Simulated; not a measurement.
**LiAt (rocksalt): a single-point run**

Wanted: a converged single-point run for LiAt (rocksalt), and a check of what comes out. The structure is shown as the input types it.

Computed with an electronic-structure code (DFT PBEsol, scalar-relativistic, plane waves, PAW, unless a step's input says otherwise).

1 further run of the same task is left out (it didn't finish).

## 1. The structure to begin with

The structure is cubic, space group Fm-3m (No. 225). Conventional cell: a = 6.101 Å, b = 6.101 Å, c = 6.101 Å, α = 90.00°, β = 90.00°, γ = 90.00°. Li (site symmetry m-3m) is surrounded by 6 At at 3.05 Å. At (site symmetry m-3m) is surrounded by 6 Li at 3.05 Å.

Structure file:

```cif
data_structure
_symmetry_space_group_name_H-M 'Fm-3m'
_symmetry_Int_Tables_number 225
_cell_length_a 6.1009
_cell_length_b 6.1009
_cell_length_c 6.1009
_cell_angle_alpha 90.000
_cell_angle_beta 90.000
_cell_angle_gamma 90.000
_cell_volume 227.08
loop_
_atom_site_label
_atom_site_type_symbol
_atom_site_symmetry_multiplicity
_atom_site_Wyckoff_symbol
_atom_site_fract_x
_atom_site_fract_y
_atom_site_fract_z
_atom_site_occupancy
Li1 Li 4 b 0.50000 0.00000 0.00000 1
At1 At 4 a 0.00000 0.00000 0.00000 1
```

## 2. Input and run

Contents of input.yaml:

```yaml
crystal:
  lattice:
    - [0.0, 3.0504457234, 3.0504457234]
    - [3.0504457234, 0.0, 3.0504457234]
    - [3.0504457234, 3.0504457234, 0.0]
  atoms:
    - { symbol: Li, position: [0.5, 0.5, 0.5] }
    - { symbol: At, position: [0.0, 0.0, 0.0] }
basis:
  ecutwfc: 600
  ecutrho_ratio: 5
kpoints:
  mp_grid: { grid: [1, 1, 1] }
hamiltonian:
  xc: pbesol
scf:
  occupations: { method: gaussian, width: 0.05 }
  max_iter: 100
output:
  forces: true
  stress: true
```

Run with:

```
$ dft run input.yaml --threads 4 --pin off --max-ram 4096MiB --backend cpu --events-out ev --progress --plain --runs-dir out
```

What happens when this is run?

The program finished normally, with warnings (cutoff below recommended). It gives a pressure of 37 GPa, which is large; a structure far from rest gives such values too, whatever the setting.

In the input, kpoints.mp_grid.grid is [1, 1, 1]. One k-point can't sample the Brillouin zone of so small a cell.

Run again and compare: set kpoints.mp_grid.grid to [6, 6, 6].

Timing: of two timed runs behind this (inputs of 2 atoms), the shorter needed 0.32 s of wall time and the longer 0.59 s, on 4 threads of Arm Neoverse V2. Among them: PBEsol single point, 0.59 s. The hosts were shared, and the program was a development build.
